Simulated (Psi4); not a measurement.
# [CuCl2]− (SMILES [Cl][Cu-][Cl]) at PBE/aug-cc-pVTZ (density fitting, sweep point 2)

Aim: the vertical ionisation energy of [CuCl2]− at PBE/aug-cc-pVTZ (density fitting, sweep point 2), from 2 runs. The job is set up through a Python script.

The results are computed with Psi4 1.11.

2 further runs of the same task are left out: 2 that didn't finish.

## (1) The molecule

[CuCl2]− has 3 atoms, charge -1, and is taken as a singlet. As SMILES, `[Cl][Cu-][Cl]`. Geometry: a GFN2-xTB relaxation, a rough one for these elements and not checked as a minimum.

Bond lengths: Cu1–Cl2 2.083 Å, Cu1–Cl3 2.085 Å. Angles: Cl2–Cu1–Cl3 179.8°.

## (2) A single-point energy at PBE/aug-cc-pVTZ (density fitting, sweep point 2)

Input file run.py:

```python
import psi4

psi4.set_memory('1600 MB')
psi4.set_num_threads(1)
psi4.set_output_file('psi4.out', False)

geom = psi4.geometry("""
-1 1
Cu     0.00478101     0.00274010     0.00103935
Cl    -0.03174740    -0.03856931     3.93730107
Cl     0.02696639     0.03582921    -3.93835932
units au
symmetry c1
""")

psi4.set_options(dict(basis='aug-cc-pVTZ', reference='rks', puream=True, scf_type='df', dft_radial_points=99, dft_spherical_points=590))

E, wfn = psi4.energy("pbe", return_wfn=True)
print('E =', round(E, 9))
```

Command:

```
$ python run.py
```

psi4.out:

```text
Psi4 1.11 release

   => Loading Basis Set <=

    Name: AUG-CC-PVTZ
    Role: ORBITAL
    Keyword: BASIS

         ---------------------------------------------------------
                                   SCF
                              RKS Reference
                        1 Threads,   1525 MiB Core
         ---------------------------------------------------------

  ==> Geometry <==

    Molecular point group: c1
    Full point group: Cs

    Geometry (in Bohr), charge = -1, multiplicity = 1:

       Center              X                  Y                   Z               Mass
    ------------   -----------------  -----------------  -----------------  -----------------
         CU          -0.004350905178     0.000825610518    -0.000000000000    62.929597720000
         CL           0.047897435983     3.937126822478     0.000000000000    34.968852682000
         CL          -0.040067590518    -3.938612582914    -0.000000000000    34.968852682000

  Running in c1 symmetry.

  Rotational constants: A =  26490.40241  B =      0.05550  C =      0.05550 [cm^-1]
  Rotational constants: A = 794162285.17948  B =   1663.89788  C =   1663.89439 [MHz]
  Nuclear repulsion =  287.065732315408184

  Charge       = -1
  Multiplicity = 1
  Electrons    = 64
  Nalpha       = 32
  Nbeta        = 32

  ==> Algorithm <==

  SCF Algorithm Type is DF.
  DIIS enabled.
  MOM disabled.
  Fractional occupation disabled.
  Guess Type is SAD.
  Energy threshold   = 1.00e-06
  Density threshold  = 1.00e-06
  Integral threshold = 1.00e-12

  ==> Primary Basis <==

  Basis Set: AUG-CC-PVTZ
    Blend: AUG-CC-PVTZ
    Number of shells: 57
    Number of basis functions: 193
    Number of Cartesian functions: 237
    Spherical Harmonics?: true
    Max angular momentum: 4

  ==> DFT Potential <==

   => LibXC <=

    Version 7.1.2

   => Composite Functional: PBE <=

    PBE GGA Exchange-Correlation Functional

    Deriv               =              1
    GGA                 =           TRUE
    Meta                =          FALSE

    Exchange Hybrid     =          FALSE
    MP2 Hybrid          =          FALSE

   => Exchange Functionals <=

    1.0000     XC_GGA_X_PBE

   => Correlation Functionals <=

    1.0000     XC_GGA_C_PBE

   => LibXC Density Thresholds  <==

    XC_GGA_C_PBE:  1.00E-12
    XC_GGA_X_PBE:  1.00E-15

   => Molecular Quadrature <=

    Radial Scheme          =       TREUTLER
    Pruning Scheme         =           NONE
    Nuclear Scheme         =       TREUTLER

    Blocking Scheme        =         OCTREE
    BS radius alpha        =              1
    Pruning alpha          =              1
    Radial Points          =             99
    Spherical Points       =            590
    Total Points           =         171485
    Total Blocks           =           1470
    Max Points             =            256
    Max Functions          =            193
    Weights Tolerance      =       1.00E-15

   => Loading Basis Set <=

    Name: (AUG-CC-PVTZ AUX)
    Role: JKFIT
    Keyword: DF_BASIS_SCF

  ==> Integral Setup <==

  DFHelper Memory: AOs need 0.167 GiB; user supplied 0.378 GiB.
  SCF_SUBTYPE=INCORE selected. In-core MEM_DF algorithm will be used.
  Using in-core AOs.

  ==> MemDFJK: Density-Fitted J/K Matrices <==

    J tasked:                   Yes
    K tasked:                    No
    wK tasked:                   No
    Memory [MiB]:               387
    Algorithm:                 Core
    Schwarz Cutoff:           1E-12
    Mask sparsity (%):       0.2953
    Fitting Condition:        1E-10

   => Auxiliary Basis Set <=

  Basis Set: (AUG-CC-PVTZ AUX)
    Blend: AUG-CC-PVTZ-JKFIT + DEF2-UNIVERSAL-JKFIT
    Number of shells: 142
    Number of basis functions: 556
    Number of Cartesian functions: 737
    Spherical Harmonics?: true
    Max angular momentum: 6

  Cached 100.0% of DFT collocation blocks in 0.739 [GiB].

  Minimum eigenvalue in the overlap matrix is 1.2461942337E-04.
  Reciprocal condition number of the overlap matrix is 1.9384966435E-05.
    Using symmetric orthogonalization.

  ==> Pre-Iterations <==

  SCF Guess: Superposition of Atomic Densities via on-the-fly atomic UHF (no occupation information).

   -------------------------
    Irrep   Nso     Nmo
   -------------------------
     A        193     193
   -------------------------
    Total     193     193
   -------------------------

  ==> Iterations <==

                           Total Energy        Delta E     RMS |[F,P]|

   @DF-RKS iter SAD: -2558.51293943340625   -2.55851e+03   0.00000e+00
   @DF-RKS iter   1: -2556.12831394326122    2.38463e+00   2.67515e-02 ADIIS/DIIS
   @DF-RKS iter   2: -2506.46267376284413    4.96656e+01   5.53488e-02 ADIIS/DIIS
   @DF-RKS iter   3: -2560.21433961711227   -5.37517e+01   5.89684e-03 ADIIS/DIIS
   @DF-RKS iter   4: -2519.16324746110513    4.10511e+01   3.21164e-02 ADIIS/DIIS
   @DF-RKS iter   5: -2560.27809053708461   -4.11148e+01   7.20513e-03 ADIIS/DIIS
   @DF-RKS iter   6: -2560.24956982276581    2.85207e-02   6.96631e-03 ADIIS/DIIS
   @DF-RKS iter   7: -2560.57643460862664   -3.26865e-01   2.19980e-03 ADIIS/DIIS
   @DF-RKS iter   8: -2560.61023816680199   -3.38036e-02   5.68727e-05 DIIS
   @DF-RKS iter   9: -2560.61025044850749   -1.22817e-05   4.73984e-05 DIIS
   @DF-RKS iter  10: -2560.61028725646747   -3.68080e-05   7.83656e-06 DIIS
   @DF-RKS iter  11: -2560.61028808094306   -8.24476e-07   2.03742e-06 DIIS
   @DF-RKS iter  12: -2560.61028810890866   -2.79656e-08   4.24906e-07 DIIS
  Energy and wave function converged.

  ==> Post-Iterations <==

   Electrons on quadrature grid:
      Ntotal   =   63.9999991663 ; deviation = -8.337e-07

    Orbital Energies [Eh]
    ---------------------

    Doubly Occupied:

       1A   -321.304421     2A   -100.485390     3A   -100.485306
       4A    -38.083189     5A    -33.374120     6A    -33.370996
       7A    -33.370996     8A     -8.968274     9A     -8.968183
      10A     -6.788791    11A     -6.788702    12A     -6.785587
      13A     -6.785587    14A     -6.785497    15A     -6.785497
      16A     -3.932775    17A     -2.473490    18A     -2.464147
      19A     -2.464147    20A     -0.528788    21A     -0.521424
      22A     -0.165932    23A     -0.113508    24A     -0.108622
      25A     -0.108620    26A     -0.092091    27A     -0.092090
      28A     -0.036151    29A     -0.036151    30A     -0.029872
      31A     -0.018309    32A     -0.018308

    Virtual:

      33A      0.094720    34A      0.107606    35A      0.110492
      36A      0.110492    37A      0.144957    38A      0.179472
      39A      0.179480    40A      0.183615    41A      0.184627
      42A      0.186195    43A      0.186199    44A      0.221920
      45A      0.221920    46A      0.239780    47A      0.243229
      48A      0.259786    49A      0.259786    50A      0.341768
      51A      0.348943    52A      0.348944    53A      0.361605
      54A      0.361606    55A      0.378688    56A      0.378688
      57A      0.384634    58A      0.445974    59A      0.445974
      60A      0.457695    61A      0.465926    62A      0.465926
      63A      0.471837    64A      0.494174    65A      0.525648
      66A      0.525648    67A      0.560009    68A      0.702075
      69A      0.702077    70A      0.713608    71A      0.713608
      72A      0.715163    73A      0.715165    74A      0.836518
      75A      0.863003    76A      0.863003    77A      0.874830
      78A      0.899947    79A      0.908535    80A      0.908554
      81A      0.910348    82A      0.910349    83A      0.920924
      84A      0.926417    85A      0.926430    86A      0.975532
      87A      1.016377    88A      1.016378    89A      1.083298
      90A      1.083298    91A      1.101360    92A      1.101363
      93A      1.125514    94A      1.125514    95A      1.133320
      96A      1.133320    97A      1.135673    98A      1.178014
      99A      1.247340   100A      1.247340   101A      1.376733
     102A      1.376734   103A      1.395384   104A      1.603282
     105A      1.603282   106A      1.642131   107A      1.648803
     108A      1.648811   109A      1.821257   110A      1.821257
     111A      1.825576   112A      2.049792   113A      2.049793
     114A      2.137661   115A      2.210722   116A      2.260703
     117A      2.260703   118A      2.284701   119A      2.284706
     120A      2.323737   121A      2.323738   122A      2.347981
     123A      2.347982   124A      2.431190   125A      2.431198
     126A      2.459510   127A      2.459516   128A      2.537375
     129A      2.566818   130A      2.579837   131A      2.619340
     132A      2.619347   133A      2.622954   134A      2.622958
     135A      2.844076   136A      2.844076   137A      2.848615
     138A      2.848615   139A      2.862067   140A      2.862067
     141A      2.863425   142A      2.908993   143A      2.908994
     144A      2.970863   145A      3.021658   146A      3.021672
     147A      3.138670   148A      3.138680   149A      3.318700
     150A      3.393036   151A      4.371171   152A      4.371178
     153A      4.461347   154A      4.461347   155A      4.534863
     156A      4.565510   157A      4.565510   158A      4.769148
     159A      4.887424   160A      4.887439   161A      5.903928
     162A      6.153092   163A      6.153092   164A      6.153912
     165A      6.153915   166A      6.174672   167A      6.174673
     168A      6.280436   169A      6.280483   170A      6.360010
     171A      6.395560   172A      6.751980   173A      7.940966
     174A      7.940967   175A      8.078956   176A      8.078974
     177A      8.726875   178A     14.005316   179A     14.005316
     180A     14.055974   181A     14.055986   182A     14.207492
     183A     14.207495   184A     14.320632   185A     16.493063
     186A     16.493064   187A     16.494208   188A     16.494250
     189A     16.503316   190A     16.503335   191A     16.559199
     192A     16.559205   193A     16.658664

    Final Occupation by Irrep:
              A
    DOCC [    32 ]
    NA   [    32 ]
    NB   [    32 ]

  @DF-RKS Final Energy: -2560.61028810890866

   => Energetics <=

    Nuclear Repulsion Energy =            287.0657323154081837
    One-Electron Energy =               -4143.9887164536430646
    Two-Electron Energy =                1419.5719888885419095
    DFT Exchange-Correlation Energy =    -123.2592928592157193
    Empirical Dispersion Energy =           0.0000000000000000
    VV10 Nonlocal Energy =                  0.0000000000000000
    Total Energy =                      -2560.6102881089086623

Computation Completed

Properties will be evaluated at   0.000000,   0.000000,   0.000000 [a0]

Properties computed using the SCF density matrix

 Multipole Moments:

 ------------------------------------------------------------------------------------
     Multipole            Electronic (a.u.)      Nuclear  (a.u.)        Total (a.u.)
 ------------------------------------------------------------------------------------

 L = 1.  Multiply by 2.5417464519 to convert [e a0] to [Debye]
 Dipole X            :         -0.0101907            0.0069311           -0.0032596
 Dipole Y            :          0.0030934           -0.0013152            0.0017782
 Dipole Z            :         -0.0000000            0.0000000           -0.0000000
 Magnitude           :                                                    0.0037130

 ------------------------------------------------------------------------------------

	total time  =         78 seconds =       1.30 minutes
```

The script printed:

```text
E = -2560.610288109
```

It took 82 s on 1 thread of AMD EPYC, shared host; peak memory 1.6 GiB.

[end of part 1 of 2]
